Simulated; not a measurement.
# ZnAgF3: the cost of one run

Program: an electronic-structure code. Level of theory: DFT PBEsol, scalar-relativistic, plane waves, PAW. These are calculated values, not measurements.

### Step 1. The structure to begin with

The structure is cubic, space group Pm-3m (No. 221). The conventional cell has a = 3.890 Å, b = 3.890 Å, c = 3.890 Å, α = 90.00°, β = 90.00°, γ = 90.00°. Zn (site symmetry m-3m) has 6 F at 1.95 Å in its first shell of neighbours. Ag (site symmetry m-3m) has 12 F at 2.75 Å in its first shell of neighbours. F (site symmetry 4/mmm) has 2 Zn at 1.95 Å and 4 Ag at 2.75 Å in its first shell of neighbours.

Structure file:

```cif
data_structure
_symmetry_space_group_name_H-M 'P 1'
_symmetry_Int_Tables_number 1
_cell_length_a 3.8900
_cell_length_b 3.8900
_cell_length_c 3.8900
_cell_angle_alpha 90.000
_cell_angle_beta 90.000
_cell_angle_gamma 90.000
_cell_volume 58.86
loop_
_atom_site_label
_atom_site_type_symbol
_atom_site_fract_x
_atom_site_fract_y
_atom_site_fract_z
_atom_site_occupancy
Zn1 Zn 0.50000 0.50000 0.50000 1
Ag1 Ag 0.00000 0.00000 0.00000 1
F1 F 0.50000 0.50000 0.00000 1
F2 F 0.00000 0.50000 0.50000 1
F3 F 0.50000 0.00000 0.50000 1
```

No relaxation comes first: the listed cell is the starting point.

### Step 2. Zero of energy

The reference gives a free energy of -13204.3109 eV, pressure 8.30 GPa, largest force 0.000 eV/Å and gap on the mesh 1.09 eV. It was computed beforehand with the settings of the runs below.

### Step 3. Next: an energy map of one atom

Atom 1 (Zn) is moved by p along (0.707, 0.707, 0.000) and q along (0.000, 0.000, 1.000) (Å), all else fixed; its images in the other cells move with it. Points alike by symmetry are run once.

### Step 4. At p = -0.200, q = -0.200

The input, input.yaml:

```yaml
crystal:
  lattice:
    - [3.89, 0.0, 0.0]
    - [0.0, 3.89, 0.0]
    - [0.0, 0.0, 3.89]
  atoms:
    - { symbol: Zn, position: [0.4636448956, 0.4636448956, 0.4485861183] }
    - { symbol: Ag, position: [0.0, 0.0, 0.0] }
    - { symbol: F, position: [0.5, 0.5, 0.0] }
    - { symbol: F, position: [0.0, 0.5, 0.5] }
    - { symbol: F, position: [0.5, 0.0, 0.5] }
basis:
  ecutwfc: 420
kpoints:
  mp_grid: { grid: [8, 8, 8] }
hamiltonian:
  xc: pbesol
scf:
  occupations: { method: gaussian, width: 0.05 }
output:
  forces: true
  stress: true
  eigenvalues: true
```

On the command line:

```bash
dft run input.yaml --threads 1 --pin off --max-ram 2560MiB --backend cpu --events-out ev --progress --plain --runs-dir out
```

What time and memory should one allow on 1 thread of Arm Neoverse V2, shared host?

About 26 s, with a peak of 0.51 GiB.
